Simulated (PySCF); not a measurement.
# C₄H₈GeOSi: runs on many settings

Which settings matter for C₄H₈GeOSi (`[GeH3][O]C1=CC=C[SiH2]1`)?

Programs: PySCF 2.14.0, with density-fitted response routines of our own. Each step states its level of theory. These are calculated values for one molecule in the gas phase, unless marked as measured. Atoms are numbered from 0 throughout.

**1. Starting geometry**

15 atoms, charge 0, multiplicity 1; geometry from: GFN2-xTB.

Bonds of the start (Å): Ge0–O1 1.75, O1–C2 1.36, C2–C3 1.34, C3–C4 1.45, C4–C5 1.34, C5–Si6 1.87, Si6–C2 1.90, Ge0–H7 1.50, Ge0–H8 1.49, Ge0–H9 1.50, C3–H10 1.08, C4–H11 1.08, C5–H12 1.08, Si6–H13 1.47, Si6–H14 1.47.

**2. Shielding tensors: B97-2/aug-cc-pVDZ**

The job: settings as JSON, then the geometry in Å.

```
{"job": {"kind": "nmr", "xc": "B97-2", "basis": "aug-cc-pVDZ", "pop": false}, "charge": 0, "multiplicity": 1}
Ge     2.661842    -0.582245     0.725068
O      1.481538     0.665535     0.396803
C      0.173586     0.509287     0.066462
C     -0.633425     1.560649    -0.162058
C     -2.000958     1.224504    -0.503619
C     -2.320596    -0.078188    -0.556330
Si    -0.806328    -1.105462    -0.148927
H      2.829246    -1.457872    -0.484430
H      3.852263     0.265471     1.012249
H      2.218791    -1.407746     1.899589
H     -0.313362     2.590141    -0.101870
H     -2.703248     2.022917    -0.701483
H     -3.311484    -0.420161    -0.801693
H     -0.268213    -1.913819    -1.248485
H     -0.864065    -1.865021     1.104777
```

Level: GIAO B97-2/aug-cc-pVDZ NMR shielding, non-relativistic, gas phase.

On the command line:

```
OMP_NUM_THREADS=1 python probes_run.py task.json out
```

This one command runs all jobs of the session in turn.

The log of the run:

```text
coarse grid: 59504 points
cycle   1  E = -2599.2645327285  dE =  4.502e-01  |g| = 6.979e-01  |ddm| = 1.587e+01
cycle   2  E = -2599.0642086280  dE =  2.003e-01  |g| = 1.196e+00  |ddm| = 4.916e+00
cycle   3  E = -2599.3634281443  dE = -2.992e-01  |g| = 1.717e-01  |ddm| = 2.901e+00
cycle   4  E = -2599.3687959934  dE = -5.368e-03  |g| = 7.975e-02  |ddm| = 6.393e-01
cycle   5  E = -2599.3704921456  dE = -1.696e-03  |g| = 2.367e-02  |ddm| = 2.836e-01
cycle   6  E = -2599.3706335530  dE = -1.414e-04  |g| = 5.580e-03  |ddm| = 9.704e-02
cycle   7  E = -2599.3706422193  dE = -8.666e-06  |g| = 6.386e-04  |ddm| = 2.278e-02
final grid: 123984 points
cycle   8  E = -2599.3706805015  dE = -1.592e-07  |g| = 7.029e-04  |ddm| = 3.536e-02
cycle   9  E = -2599.3706803818  dE =  1.197e-07  |g| = 9.456e-04  |ddm| = 7.596e-03
cycle  10  E = -2599.3706806349  dE = -2.531e-07  |g| = 2.028e-04  |ddm| = 3.961e-03
cycle  11  E = -2599.3706806450  dE = -1.012e-08  |g| = 4.882e-05  |ddm| = 6.592e-04
cycle  12  E = -2599.3706806456  dE = -5.953e-10  |g| = 9.682e-06  |ddm| = 1.548e-04
converged SCF energy = -2599.3706806456

GIAO shielding tensors (ppm)
atom      isotropic    diamagn.    paramagn.     s11        s22        s33       span
  0 Ge    1590.924    2757.354   -1166.431   1479.582   1495.864   1797.326    317.745
  1 O      231.056     408.964    -177.907     95.757    261.375    336.037    240.280
  2 C       26.864     227.326    -200.462    -48.341     29.905     99.029    147.370
  3 C       78.858     226.318    -147.461    -10.157     98.740    147.991    158.148
  4 C       49.778     204.302    -154.524    -58.745     50.798    157.282    216.027
  5 C       91.142     232.716    -141.574      2.712     95.059    175.655    172.942
  6 Si     478.720     892.116    -413.396    435.365    475.736    525.058     89.693
  7 H       26.715      28.050      -1.335     20.379     22.756     37.011     16.632
  8 H       26.837      26.857      -0.020     19.617     22.647     38.247     18.630
  9 H       26.716      28.003      -1.286     20.378     22.761     37.010     16.632
 10 H       25.608      36.241     -10.632     22.668     24.925     29.232      6.563
 11 H       24.402      37.507     -13.105     22.233     23.746     27.227      4.994
 12 H       26.692      40.517     -13.824     25.776     26.719     27.582      1.807
 13 H       27.477      30.141      -2.665     23.949     26.297     32.184      8.235
 14 H       27.475      30.089      -2.614     23.943     26.304     32.178      8.235
```

Run time: 49 s. Hardware: 1 thread of Arm Neoverse V1, shared host; peak memory 0.96 GiB.

The references, computed at this level on geometries of the same kind, shield at (ppm): 1H TMS 31.98, 13C TMS 196.6, 29Si TMS 414.8, 17O H2O 335.4. Their shielding less the atom's gives the shift. The references are single molecules in the gas phase, so shifts against H2O, NH3, PH3, H3PO4 or CFCl3 are not on the usual liquid scales and can be off by tens of ppm. Atoms listed in one row are averaged.

```
     atoms                                                  environment  σ (ppm)  δ (ppm)
        C2                                 alkene carbon bearing oxygen     26.9    169.8
        C4                                                    alkene CH     49.8    146.9
        C3                β carbon of an enol-ether or enamine type C=C     78.9    117.8
        C5                                                    alkene CH     91.1    105.5
       H11                                     hydrogen on an alkene CH    24.40     7.58
       H10  hydrogen on a β carbon of an enol-ether or enamine type C=C    25.61     6.37
       H12                                     hydrogen on an alkene CH    26.69     5.29
H7, H8, H9                          hydrogen on a germanium bonded to O    26.76     5.22
  H13, H14    hydrogen on a silicon bonded to 2 C, in a 5-membered ring    27.48     4.50
       Ge0                                   germanium bonded to O, 3 H     1591        –
        O1                                       oxygen bonded to C, Ge    231.1    104.4
       Si6             silicon bonded to 2 C, 2 H, in a 5-membered ring    478.7    -63.9
```

Ring of atoms C2, C3, C4, C5, Si6: NICS(0) 1.1, NICS(1) -0.3, NICS(1)zz 4.3 ppm (means of both faces).

**3. NMR shieldings: LC-wPBE/pcSseg-0**

Same as in step 2 but for these lines:

```diff
@@ -1,2 +1,2 @@
-{"job": {"kind": "nmr", "xc": "B97-2", "basis": "aug-cc-pVDZ", "pop": false}, "charge": 0, "multiplicity": 1}
+{"job": {"kind": "nmr", "xc": "LC-wPBE", "basis": "pcSseg-0", "pop": true, "scf": {"conv": 1e-06, "level_shift": 0.2}}, "charge": 0, "multiplicity": 1}
 Ge     2.661842    -0.582245     0.725068
```

With the program's defaults for keys left out, this is: GIAO LC-wPBE/pcSseg-0 NMR shielding, non-relativistic, gas phase.

The log of the run:

```text
final grid: 123984 points
cycle   1  E = -2595.0357450124  dE =  1.918e-01  |g| = 6.764e-01  |ddm| = 4.101e+00
cycle   2  E = -2595.1013282738  dE = -6.558e-02  |g| = 5.136e-01  |ddm| = 1.238e+00
cycle   3  E = -2595.1445265015  dE = -4.320e-02  |g| = 6.159e-02  |ddm| = 3.837e-01
cycle   4  E = -2595.1459681325  dE = -1.442e-03  |g| = 2.377e-02  |ddm| = 1.244e-01
cycle   5  E = -2595.1462073278  dE = -2.392e-04  |g| = 8.111e-03  |ddm| = 4.670e-02
cycle   6  E = -2595.1462498219  dE = -4.249e-05  |g| = 3.240e-03  |ddm| = 1.959e-02
cycle   7  E = -2595.1462618103  dE = -1.199e-05  |g| = 1.693e-03  |ddm| = 9.856e-03
cycle   8  E = -2595.1462661537  dE = -4.343e-06  |g| = 7.744e-04  |ddm| = 6.407e-03
cycle   9  E = -2595.1462672816  dE = -1.128e-06  |g| = 3.663e-04  |ddm| = 3.476e-03
cycle  10  E = -2595.1462675175  dE = -2.360e-07  |g| = 1.878e-04  |ddm| = 1.674e-03
level shift removed, Fock matrix diagonalised once more
converged SCF energy = -2595.1462675175

GIAO shielding tensors (ppm)
atom      isotropic    diamagn.    paramagn.     s11        s22        s33       span
  0 Ge    1623.398    2746.988   -1123.591   1494.068   1498.800   1877.324    383.256
  1 O      260.492     396.218    -135.727     61.511    305.317    414.646    353.135
  2 C       14.092     259.628    -245.536    -88.317     33.853     96.740    185.057
  3 C       63.351     259.365    -196.014    -48.054     92.183    145.923    193.977
  4 C       32.550     262.001    -229.451    -96.820     31.010    163.460    260.281
  5 C       77.656     268.272    -190.616    -32.194     83.324    181.838    214.033
  6 Si     433.794     881.038    -447.244    358.276    435.408    507.698    149.422
  7 H       28.010      29.348      -1.338     21.335     24.645     38.052     16.717
  8 H       27.822      29.389      -1.567     20.283     23.960     39.223     18.940
  9 H       28.012      29.344      -1.333     21.334     24.650     38.051     16.717
 10 H       27.138      31.940      -4.802     24.279     25.044     32.090      7.811
 11 H       26.077      29.119      -3.042     24.396     25.384     28.451      4.055
 12 H       27.848      31.291      -3.443     26.612     26.966     29.965      3.354
 13 H       28.461      29.435      -0.974     24.590     27.480     33.313      8.723
 14 H       28.461      29.463      -1.002     24.584     27.490     33.309      8.725
```

Wall time 22 s (1 thread of Arm Neoverse V1, shared host); peak memory 0.59 GiB.

This run: δ C2 187.0, C4 168.6, C3 137.8, C5 123.5, H11 7.26, H10 6.20 ppm.

**4. Shielding tensors: CAM-B3LYP/cc-pVDZ**

Same as in step 3 but for these lines:

```diff
@@ -1,2 +1,2 @@
-{"job": {"kind": "nmr", "xc": "LC-wPBE", "basis": "pcSseg-0", "pop": true, "scf": {"conv": 1e-06, "level_shift": 0.2}}, "charge": 0, "multiplicity": 1}
+{"job": {"kind": "nmr", "xc": "CAM-B3LYP", "basis": "cc-pVDZ", "pop": true}, "charge": 0, "multiplicity": 1}
 Ge     2.661842    -0.582245     0.725068
```

Level: GIAO CAM-B3LYP/cc-pVDZ NMR shielding, non-relativistic, gas phase.

The log of the run:

```text
coarse grid: 59504 points
cycle   1  E = -2598.7825578550  dE =  6.190e-01  |g| = 6.825e-01  |ddm| = 7.357e+00
cycle   2  E = -2598.7282480887  dE =  5.431e-02  |g| = 9.006e-01  |ddm| = 2.342e+00
cycle   3  E = -2598.8814698536  dE = -1.532e-01  |g| = 1.085e-01  |ddm| = 1.202e+00
cycle   4  E = -2598.8835788110  dE = -2.109e-03  |g| = 4.781e-02  |ddm| = 2.274e-01
cycle   5  E = -2598.8841777006  dE = -5.989e-04  |g| = 1.286e-02  |ddm| = 9.208e-02
cycle   6  E = -2598.8842171198  dE = -3.942e-05  |g| = 2.740e-03  |ddm| = 2.526e-02
cycle   7  E = -2598.8842197527  dE = -2.633e-06  |g| = 8.889e-04  |ddm| = 6.316e-03
final grid: 123984 points
cycle   8  E = -2598.8841928225  dE = -2.313e-07  |g| = 8.991e-04  |ddm| = 3.662e-03
cycle   9  E = -2598.8841926926  dE =  1.300e-07  |g| = 1.278e-03  |ddm| = 3.179e-03
cycle  10  E = -2598.8841930847  dE = -3.921e-07  |g| = 1.119e-04  |ddm| = 1.801e-03
cycle  11  E = -2598.8841930909  dE = -6.215e-09  |g| = 7.419e-05  |ddm| = 2.851e-04
cycle  12  E = -2598.8841930944  dE = -3.514e-09  |g| = 2.837e-05  |ddm| = 2.693e-04
cycle  13  E = -2598.8841930947  dE = -2.783e-10  |g| = 5.427e-06  |ddm| = 7.206e-05
converged SCF energy = -2598.8841930947

GIAO shielding tensors (ppm)
atom      isotropic    diamagn.    paramagn.     s11        s22        s33       span
  0 Ge    1616.367    2755.341   -1138.974   1514.585   1527.889   1806.626    292.041
  1 O      243.530     390.695    -147.164    104.687    269.353    356.552    251.864
  2 C       25.039     256.525    -231.487    -62.259     35.077    102.298    164.557
  3 C       76.628     254.651    -178.024    -19.088    101.207    147.764    166.852
  4 C       46.386     249.531    -203.145    -68.774     48.463    159.467    228.241
  5 C       89.005     255.963    -166.958     -6.247     94.823    178.439    184.686
  6 Si     481.260     888.744    -407.484    430.559    477.384    535.838    105.279
  7 H       26.866      29.869      -3.003     20.483     22.773     37.340     16.857
  8 H       26.946      29.064      -2.118     19.683     22.578     38.577     18.894
  9 H       26.867      29.832      -2.965     20.482     22.778     37.340     16.858
 10 H       25.711      32.180      -6.470     22.533     24.575     30.024      7.491
 11 H       24.595      28.394      -3.799     22.417     23.810     27.559      5.142
 12 H       26.728      28.931      -2.203     25.732     26.480     27.971      2.238
 13 H       27.445      32.281      -4.836     23.765     26.319     32.252      8.487
 14 H       27.443      32.215      -4.772     23.758     26.326     32.246      8.489
```

It took 37 s on 1 thread of Arm Neoverse V1, shared host; peak memory 0.89 GiB.

In short: δ C2 173.5, C4 152.1, C3 121.9, C5 109.5, H11 7.20, H10 6.08 ppm.

[end of part 1 of 2]
